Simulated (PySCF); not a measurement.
# CHBClF₃O₂: core binding energies at several levels of theory, part 2 of 4

PySCF 2.14.0. Atoms count from 0.

### 5 Core holes by ΔSCF: PBE0, X2C

The job: settings as JSON, then the geometry in Å.

```
{"job": {"kind": "xps", "xc": "PBE0"}, "charge": 0, "multiplicity": 1}
O      1.330100    -0.493414    -0.545961
B      1.026844     0.185229     0.567814
Cl     2.250547     0.785582     1.682011
O     -0.278412     0.452441     0.899893
C     -1.340665     0.036702     0.179202
F     -1.385191    -1.288423     0.092439
F     -2.440959     0.452343     0.780592
F     -1.323261     0.531074    -1.052571
H      2.274901    -0.621968    -0.676911
```

Method: delta-SCF UKS PBE0, pcX-2 on the ionised atom, pcseg-1 elsewhere, spin-free X2C.

What it wrote:

```text
ground state, core basis on atom 0 (O), 152 functions
  cycle   1  E = -974.56401891  |g| = 1.13e+00
  cycle   2  E = -974.36755597  |g| = 1.59e+00
  cycle   3  E = -974.78673157  |g| = 1.00e-01
  cycle   4  E = -974.78814693  |g| = 5.99e-02
  cycle   5  E = -974.78876022  |g| = 1.02e-02
  cycle   6  E = -974.78878047  |g| = 2.60e-03
  cycle   7  E = -974.78878381  |g| = 7.01e-04
  cycle   8  E = -974.78878179  |g| = 2.55e-04
  E(ground) = -974.78836249 Eh
hole in O 1s of atom 0
  cycle   1  E = -954.15434320  |g| = 2.23e+00
  cycle   2  E = -953.98008352  |g| = 1.99e+00
  cycle   3  E = -954.91313483  |g| = 3.25e-01
  cycle   4  E = -954.93578492  |g| = 1.90e-01
  cycle   5  E = -954.95216369  |g| = 2.88e-02
  cycle   6  E = -954.95238314  |g| = 1.36e-02
  cycle   7  E = -954.95246893  |g| = 2.56e-03
  cycle   8  E = -954.95247231  |g| = 8.84e-04
  cycle   9  E = -954.95247254  |g| = 4.17e-04
  E(ion) = -954.95201365 Eh   <S^2> = 0.7574   hole on atom = 1.000   binding energy = 539.775 eV
ground state, core basis on atom 1 (B), 152 functions
  cycle   1  E = -974.76257801  |g| = 6.72e-02
  cycle   2  E = -974.76210963  |g| = 7.23e-02
  cycle   3  E = -974.76305924  |g| = 1.47e-02
  cycle   4  E = -974.76309134  |g| = 5.73e-03
  cycle   5  E = -974.76309920  |g| = 4.84e-04
  E(ground) = -974.76275568 Eh
hole in B 1s of atom 1
  cycle   1  E = -967.03807984  |g| = 1.18e+00
  cycle   2  E = -966.38931052  |g| = 1.57e+00
  cycle   3  E = -967.36525152  |g| = 3.51e-01
  cycle   4  E = -967.42607663  |g| = 9.83e-02
  cycle   5  E = -967.43098354  |g| = 4.71e-02
  cycle   6  E = -967.43186478  |g| = 1.07e-02
  cycle   7  E = -967.43191612  |g| = 3.03e-03
  cycle   8  E = -967.43192153  |g| = 1.86e-03
  cycle   9  E = -967.43192236  |g| = 1.12e-03
  cycle  10  E = -967.43192499  |g| = 3.76e-04
  E(ion) = -967.43154833 Eh   <S^2> = 0.7670   hole on atom = 1.000   binding energy = 199.492 eV
ground state, core basis on atom 2 (Cl), 163 functions
  cycle   1  E = -974.94606498  |g| = 3.24e-01
  cycle   2  E = -974.94616652  |g| = 3.45e-02
  cycle   3  E = -974.94613357  |g| = 2.94e-02
  cycle   4  E = -974.94627063  |g| = 7.89e-03
  cycle   5  E = -974.94628148  |g| = 1.13e-03
  cycle   6  E = -974.94628105  |g| = 1.93e-04
  E(ground) = -974.94569566 Eh
hole in Cl 1s of atom 2
  cycle   1  E = -869.83972009  |g| = 5.51e+00
  cycle   2  E = -870.59316015  |g| = 1.93e+00
  cycle   3  E = -870.97897364  |g| = 5.26e-01
  cycle   4  E = -871.04153639  |g| = 2.85e-01
  cycle   5  E = -871.07073780  |g| = 6.58e-02
  cycle   6  E = -871.07221823  |g| = 1.66e-02
  cycle   7  E = -871.07231359  |g| = 5.49e-03
  cycle   8  E = -871.07232270  |g| = 1.64e-03
  cycle   9  E = -871.07232423  |g| = 2.08e-04
  E(ion) = -871.07175216 Eh   <S^2> = 0.7512   hole on atom = 1.000   binding energy = 2826.554 eV
hole in Cl 2p of atom 2
  cycle   1  E = -966.89016524  |g| = 1.65e+00
  cycle   2  E = -967.09393171  |g| = 1.04e+00
  cycle   3  E = -967.31999439  |g| = 2.11e-01
  cycle   4  E = -967.33163271  |g| = 1.19e-01
  cycle   5  E = -967.33668794  |g| = 2.02e-02
  cycle   6  E = -967.33683337  |g| = 6.53e-03
  cycle   7  E = -967.33684765  |g| = 1.87e-03
  cycle   8  E = -967.33684894  |g| = 4.39e-04
  E(ion) = -967.33623216 Eh   <S^2> = 0.7522   hole on atom = 1.001   binding energy = 207.064 eV
  2p3/2 = 206.420 eV   2p1/2 = 208.066 eV
ground state, core basis on atom 3 (O), 152 functions
  cycle   1  E = -974.79002516  |g| = 9.18e-02
  cycle   2  E = -974.78993670  |g| = 3.98e-02
  cycle   3  E = -974.78996242  |g| = 3.90e-02
  cycle   4  E = -974.79021035  |g| = 3.43e-03
  cycle   5  E = -974.79021349  |g| = 7.37e-04
  cycle   6  E = -974.79021338  |g| = 1.66e-04
  E(ground) = -974.79010566 Eh
hole in O 1s of atom 3
  cycle   1  E = -954.14076905  |g| = 2.24e+00
  cycle   2  E = -953.82029008  |g| = 2.11e+00
  cycle   3  E = -954.88125769  |g| = 4.36e-01
  cycle   4  E = -954.92159442  |g| = 2.60e-01
  cycle   5  E = -954.94443712  |g| = 3.15e-02
  cycle   6  E = -954.94470682  |g| = 1.33e-02
  cycle   7  E = -954.94478224  |g| = 3.45e-03
  cycle   8  E = -954.94478651  |g| = 1.02e-03
  cycle   9  E = -954.94478778  |g| = 5.01e-04
  cycle  10  E = -954.94478813  |g| = 1.13e-04
  E(ion) = -954.94464596 Eh   <S^2> = 0.7575   hole on atom = 1.000   binding energy = 540.022 eV
ground state, core basis on atom 4 (C), 152 functions
  cycle   1  E = -974.77407499  |g| = 9.47e-02
  cycle   2  E = -974.77317505  |g| = 1.05e-01
  cycle   3  E = -974.77500483  |g| = 1.71e-02
  cycle   4  E = -974.77504650  |g| = 8.39e-03
  cycle   5  E = -974.77505814  |g| = 8.15e-04
  cycle   6  E = -974.77505686  |g| = 9.22e-05
  E(ground) = -974.77497532 Eh
hole in C 1s of atom 4
  cycle   1  E = -963.24068685  |g| = 1.51e+00
  cycle   2  E = -954.89009360  |g| = 3.81e+00
  cycle   3  E = -963.51164866  |g| = 6.62e-01
  cycle   4  E = -963.70900707  |g| = 3.72e-01
  cycle   5  E = -963.74926175  |g| = 1.21e-01
  cycle   6  E = -963.75345315  |g| = 4.33e-02
  cycle   7  E = -963.75408559  |g| = 1.31e-02
  cycle   8  E = -963.75415239  |g| = 2.81e-03
  cycle   9  E = -963.75415696  |g| = 1.12e-03
  cycle  10  E = -963.75415830  |g| = 8.75e-04
  cycle  11  E = -963.75415732  |g| = 2.25e-04
  E(ion) = -963.75411990 Eh   <S^2> = 0.7654   hole on atom = 1.000   binding energy = 299.893 eV
ground state, core basis on atom 5 (F), 152 functions
  cycle   1  E = -974.81073512  |g| = 1.12e-01
  cycle   2  E = -974.81057542  |g| = 5.03e-02
  cycle   3  E = -974.81063886  |g| = 4.60e-02
  cycle   4  E = -974.81093262  |g| = 2.22e-03
  cycle   5  E = -974.81093173  |g| = 8.25e-04
  cycle   6  E = -974.81093168  |g| = 1.44e-04
  E(ground) = -974.81041920 Eh
hole in F 1s of atom 5
  cycle   1  E = -948.43237429  |g| = 2.59e+00
  cycle   2  E = -948.44350096  |g| = 2.07e+00
  cycle   3  E = -949.26326231  |g| = 4.26e-01
  cycle   4  E = -949.29082124  |g| = 2.93e-01
  cycle   5  E = -949.31882495  |g| = 2.00e-02
  cycle   6  E = -949.31890691  |g| = 1.27e-02
  cycle   7  E = -949.31896472  |g| = 2.35e-03
  cycle   8  E = -949.31896577  |g| = 7.88e-04
  cycle   9  E = -949.31896588  |g| = 3.29e-04
  E(ion) = -949.31865502 Eh   <S^2> = 0.7554   hole on atom = 1.000   binding energy = 693.666 eV
```

Wall time 60 s (1 thread of Arm Neoverse V1, shared host); peak memory 0.76 GiB.

Binding energies by hole, beside the orbital energy of the ground state; the difference holds orbital relaxation and, for a density functional, its self-interaction error:

```csv
hole,stands for,environment,ΔSCF (eV; 2p as the shell's mean),−ε (eV),⟨S²⟩
O1s on O0,O0,"oxygen bonded to B, H",539.77,524.7,0.757
B1s on B1,B1,"boron bonded to Cl, 2 O",199.49,188.1,0.767
Cl1s on Cl2,Cl2,chlorine bonded to B,2826.55,2777.6,0.751
Cl2p on Cl2,Cl2,chlorine bonded to B,206.97,198.0,0.752
O1s on O3,O3,"oxygen bonded to C, B",540.02,525.1,0.757
C1s on C4,C4,CF3 carbon,299.89,286.9,0.765
F1s on F5,"F5, F6, F7",fluorine of an OCF3 group,693.67,676.0,0.755
```

Each hole run stands for the others of its class of like atoms.

With the spin-orbit splitting: Cl2 2p3/2 206.42, 2p1/2 208.07 eV. The table gives each 2p level as the mean over the whole 2p shell (two parts 2p3/2, one part 2p1/2), which differs a little from the single hole in the log.

### 6 X-ray photoelectron lines: PBE, X2C

The job, as its differences from that of step 5:

```diff
@@ -1,2 +1,2 @@
-{"job": {"kind": "xps", "xc": "PBE0"}, "charge": 0, "multiplicity": 1}
+{"job": {"kind": "xps", "xc": "PBE"}, "charge": 0, "multiplicity": 1}
 O      1.330100    -0.493414    -0.545961
```

Method: delta-SCF UKS PBE, pcX-2 on the ionised atom, pcseg-1 elsewhere, spin-free X2C.

What it wrote:

```text
ground state, core basis on atom 0 (O), 152 functions
  cycle   1  E = -974.51430372  |g| = 1.20e+00
  cycle   2  E = -973.83311620  |g| = 2.31e+00
  cycle   3  E = -974.75172984  |g| = 2.32e-01
  cycle   4  E = -974.76105036  |g| = 1.19e-01
  cycle   5  E = -974.76330984  |g| = 2.63e-02
  cycle   6  E = -974.76346260  |g| = 9.38e-03
  cycle   7  E = -974.76347608  |g| = 3.28e-03
  cycle   8  E = -974.76347873  |g| = 6.58e-04
  cycle   9  E = -974.76348237  |g| = 2.22e-04
  E(ground) = -974.76293361 Eh
hole in O 1s of atom 0
  cycle   1  E = -954.14123542  |g| = 2.24e+00
  cycle   2  E = -952.72339747  |g| = 2.68e+00
  cycle   3  E = -954.72162926  |g| = 6.30e-01
  cycle   4  E = -954.80208384  |g| = 5.21e-01
  cycle   5  E = -954.93746658  |g| = 1.11e-01
  cycle   6  E = -954.94143136  |g| = 4.85e-02
  cycle   7  E = -954.94223007  |g| = 2.11e-02
  cycle   8  E = -954.94244231  |g| = 4.37e-03
  cycle   9  E = -954.94244908  |g| = 1.66e-03
  cycle  10  E = -954.94245114  |g| = 5.44e-04
  cycle  11  E = -954.94245065  |g| = 1.54e-04
  E(ion) = -954.94185682 Eh   <S^2> = 0.7560   hole on atom = 1.000   binding energy = 539.359 eV
ground state, core basis on atom 1 (B), 152 functions
  cycle   1  E = -974.73667845  |g| = 7.51e-02
  cycle   2  E = -974.73531496  |g| = 9.80e-02
  cycle   3  E = -974.73707575  |g| = 2.86e-02
  cycle   4  E = -974.73718370  |g| = 1.41e-02
  cycle   5  E = -974.73722786  |g| = 1.30e-03
  cycle   6  E = -974.73722997  |g| = 4.34e-04
  E(ground) = -974.73678604 Eh
hole in B 1s of atom 1
  cycle   1  E = -967.03338401  |g| = 1.19e+00
  cycle   2  E = -963.93467137  |g| = 2.57e+00
  cycle   3  E = -967.24471155  |g| = 7.21e-01
  cycle   4  E = -967.38466207  |g| = 3.64e-01
  cycle   5  E = -967.41910753  |g| = 2.04e-01
  cycle   6  E = -967.43160127  |g| = 8.51e-02
  cycle   7  E = -967.43468886  |g| = 2.85e-02
  cycle   8  E = -967.43498720  |g| = 1.09e-02
  cycle   9  E = -967.43503866  |g| = 2.94e-03
  cycle  10  E = -967.43504317  |g| = 9.62e-04
  cycle  11  E = -967.43504363  |g| = 3.70e-04
  E(ion) = -967.43456745 Eh   <S^2> = 0.7658   hole on atom = 1.000   binding energy = 198.703 eV
ground state, core basis on atom 2 (Cl), 163 functions
  cycle   1  E = -974.92243035  |g| = 4.14e-01
  cycle   2  E = -974.92243851  |g| = 5.47e-02
  cycle   3  E = -974.92200782  |g| = 6.38e-02
  cycle   4  E = -974.92273859  |g| = 1.83e-02
  cycle   5  E = -974.92279355  |g| = 4.72e-03
  cycle   6  E = -974.92279742  |g| = 1.05e-03
  cycle   7  E = -974.92279676  |g| = 2.55e-04
  E(ground) = -974.92205996 Eh
hole in Cl 1s of atom 2
  cycle   1  E = -869.86383790  |g| = 5.56e+00
  cycle   2  E = -870.18988783  |g| = 2.38e+00
  cycle   3  E = -870.65769128  |g| = 1.07e+00
  cycle   4  E = -870.97639934  |g| = 5.81e-01
  cycle   5  E = -871.08857015  |g| = 2.17e-01
  cycle   6  E = -871.10396724  |g| = 8.76e-02
  cycle   7  E = -871.10661723  |g| = 2.59e-02
  cycle   8  E = -871.10683358  |g| = 8.42e-03
  cycle   9  E = -871.10686030  |g| = 1.72e-03
  cycle  10  E = -871.10686095  |g| = 5.00e-04
  cycle  11  E = -871.10686141  |g| = 1.61e-04
  E(ion) = -871.10615108 Eh   <S^2> = 0.7509   hole on atom = 1.000   binding energy = 2824.975 eV
hole in Cl 2p of atom 2
  cycle   1  E = -966.88192127  |g| = 1.67e+00
  cycle   2  E = -966.80340471  |g| = 1.38e+00
  cycle   3  E = -967.23227091  |g| = 4.99e-01
  cycle   4  E = -967.31926508  |g| = 1.92e-01
  cycle   5  E = -967.33088699  |g| = 6.78e-02
  cycle   6  E = -967.33238692  |g| = 3.10e-02
  cycle   7  E = -967.33273580  |g| = 6.78e-03
  cycle   8  E = -967.33275175  |g| = 1.48e-03
  cycle   9  E = -967.33275248  |g| = 7.06e-04
  cycle  10  E = -967.33275337  |g| = 8.34e-05
  E(ion) = -967.33198433 Eh   <S^2> = 0.7513   hole on atom = 1.001   binding energy = 206.536 eV
  2p3/2 = 205.866 eV   2p1/2 = 207.527 eV
ground state, core basis on atom 3 (O), 152 functions
  cycle   1  E = -974.76365195  |g| = 1.14e-01
  cycle   2  E = -974.76308175  |g| = 6.85e-02
  cycle   3  E = -974.76283096  |g| = 7.96e-02
  cycle   4  E = -974.76387754  |g| = 8.06e-03
  cycle   5  E = -974.76389113  |g| = 2.35e-03
  cycle   6  E = -974.76389202  |g| = 4.66e-04
  E(ground) = -974.76374792 Eh
hole in O 1s of atom 3
  cycle   1  E = -954.12956146  |g| = 2.25e+00
  cycle   2  E = -953.03294708  |g| = 2.64e+00
  cycle   3  E = -954.73755487  |g| = 7.28e-01
  cycle   4  E = -954.84894617  |g| = 5.00e-01
  cycle   5  E = -954.93501246  |g| = 7.81e-02
  cycle   6  E = -954.93606649  |g| = 5.13e-02
  cycle   7  E = -954.93720450  |g| = 9.01e-03
  cycle   8  E = -954.93723472  |g| = 2.32e-03
  cycle   9  E = -954.93723646  |g| = 1.13e-03
  cycle  10  E = -954.93723728  |g| = 1.02e-04
  E(ion) = -954.93706846 Eh   <S^2> = 0.7561   hole on atom = 1.000   binding energy = 539.511 eV
ground state, core basis on atom 4 (C), 152 functions
  cycle   1  E = -974.74748503  |g| = 1.09e-01
  cycle   2  E = -974.74465148  |g| = 1.52e-01
  cycle   3  E = -974.74847016  |g| = 3.20e-02
  cycle   4  E = -974.74856971  |g| = 2.14e-02
  cycle   5  E = -974.74865491  |g| = 2.15e-03
  cycle   6  E = -974.74865608  |g| = 3.92e-04
  E(ground) = -974.74850509 Eh
hole in C 1s of atom 4
  cycle   1  E = -963.24477344  |g| = 1.52e+00
  cycle   2  E = -950.96583742  |g| = 4.62e+00
  cycle   3  E = -963.41618939  |g| = 8.46e-01
  cycle   4  E = -963.63212934  |g| = 6.32e-01
  cycle   5  E = -963.75422875  |g| = 1.49e-01
  cycle   6  E = -963.76323446  |g| = 2.89e-02
  cycle   7  E = -963.76333346  |g| = 2.66e-02
  cycle   8  E = -963.76358450  |g| = 5.49e-03
  cycle   9  E = -963.76359743  |g| = 1.21e-03
  cycle  10  E = -963.76359755  |g| = 8.66e-04
  cycle  11  E = -963.76359855  |g| = 1.74e-04
  E(ion) = -963.76350520 Eh   <S^2> = 0.7621   hole on atom = 1.000   binding energy = 298.917 eV
ground state, core basis on atom 5 (F), 152 functions
  cycle   1  E = -974.78493930  |g| = 1.39e-01
  cycle   2  E = -974.78427795  |g| = 8.06e-02
  cycle   3  E = -974.78407880  |g| = 8.87e-02
  cycle   4  E = -974.78519903  |g| = 6.26e-03
  cycle   5  E = -974.78520324  |g| = 2.05e-03
  cycle   6  E = -974.78520497  |g| = 4.76e-04
  E(ground) = -974.78449509 Eh
hole in F 1s of atom 5
  cycle   1  E = -948.41863166  |g| = 2.61e+00
  cycle   2  E = -946.02466317  |g| = 2.85e+00
  cycle   3  E = -948.61682358  |g| = 1.15e+00
  cycle   4  E = -949.25541348  |g| = 4.24e-01
  cycle   5  E = -949.27827373  |g| = 3.04e-01
  cycle   6  E = -949.30771807  |g| = 7.74e-02
  cycle   7  E = -949.30953041  |g| = 2.94e-02
  cycle   8  E = -949.30983513  |g| = 6.29e-03
  cycle   9  E = -949.30985192  |g| = 2.40e-03
  cycle  10  E = -949.30985229  |g| = 5.83e-04
  cycle  11  E = -949.30985271  |g| = 1.50e-04
  E(ion) = -949.30944141 Eh   <S^2> = 0.7544   hole on atom = 1.000   binding energy = 693.212 eV
```

Run time: 26 s. Hardware: 1 thread of Arm Neoverse V1, shared host; peak memory 0.54 GiB.

Binding energies by hole, beside the orbital energy of the ground state; the difference holds orbital relaxation and, for a density functional, its self-interaction error:

```csv
hole,stands for,environment,ΔSCF (eV; 2p as the shell's mean),−ε (eV),⟨S²⟩
O1s on O0,O0,"oxygen bonded to B, H",539.36,512.1,0.756
B1s on B1,B1,"boron bonded to Cl, 2 O",198.70,180.3,0.766
Cl1s on Cl2,Cl2,chlorine bonded to B,2824.97,2748.9,0.751
Cl2p on Cl2,Cl2,chlorine bonded to B,206.42,190.7,0.751
O1s on O3,O3,"oxygen bonded to C, B",539.51,512.5,0.756
C1s on C4,C4,CF3 carbon,298.92,277.2,0.762
F1s on F5,"F5, F6, F7",fluorine of an OCF3 group,693.21,661.8,0.754
```

Each hole run stands for the others of its class of like atoms.

With the spin-orbit splitting: Cl2 2p3/2 205.87, 2p1/2 207.53 eV. The table gives each 2p level as the mean over the whole 2p shell (two parts 2p3/2, one part 2p1/2), which differs a little from the single hole in the log.

[end of part 2 of 4]
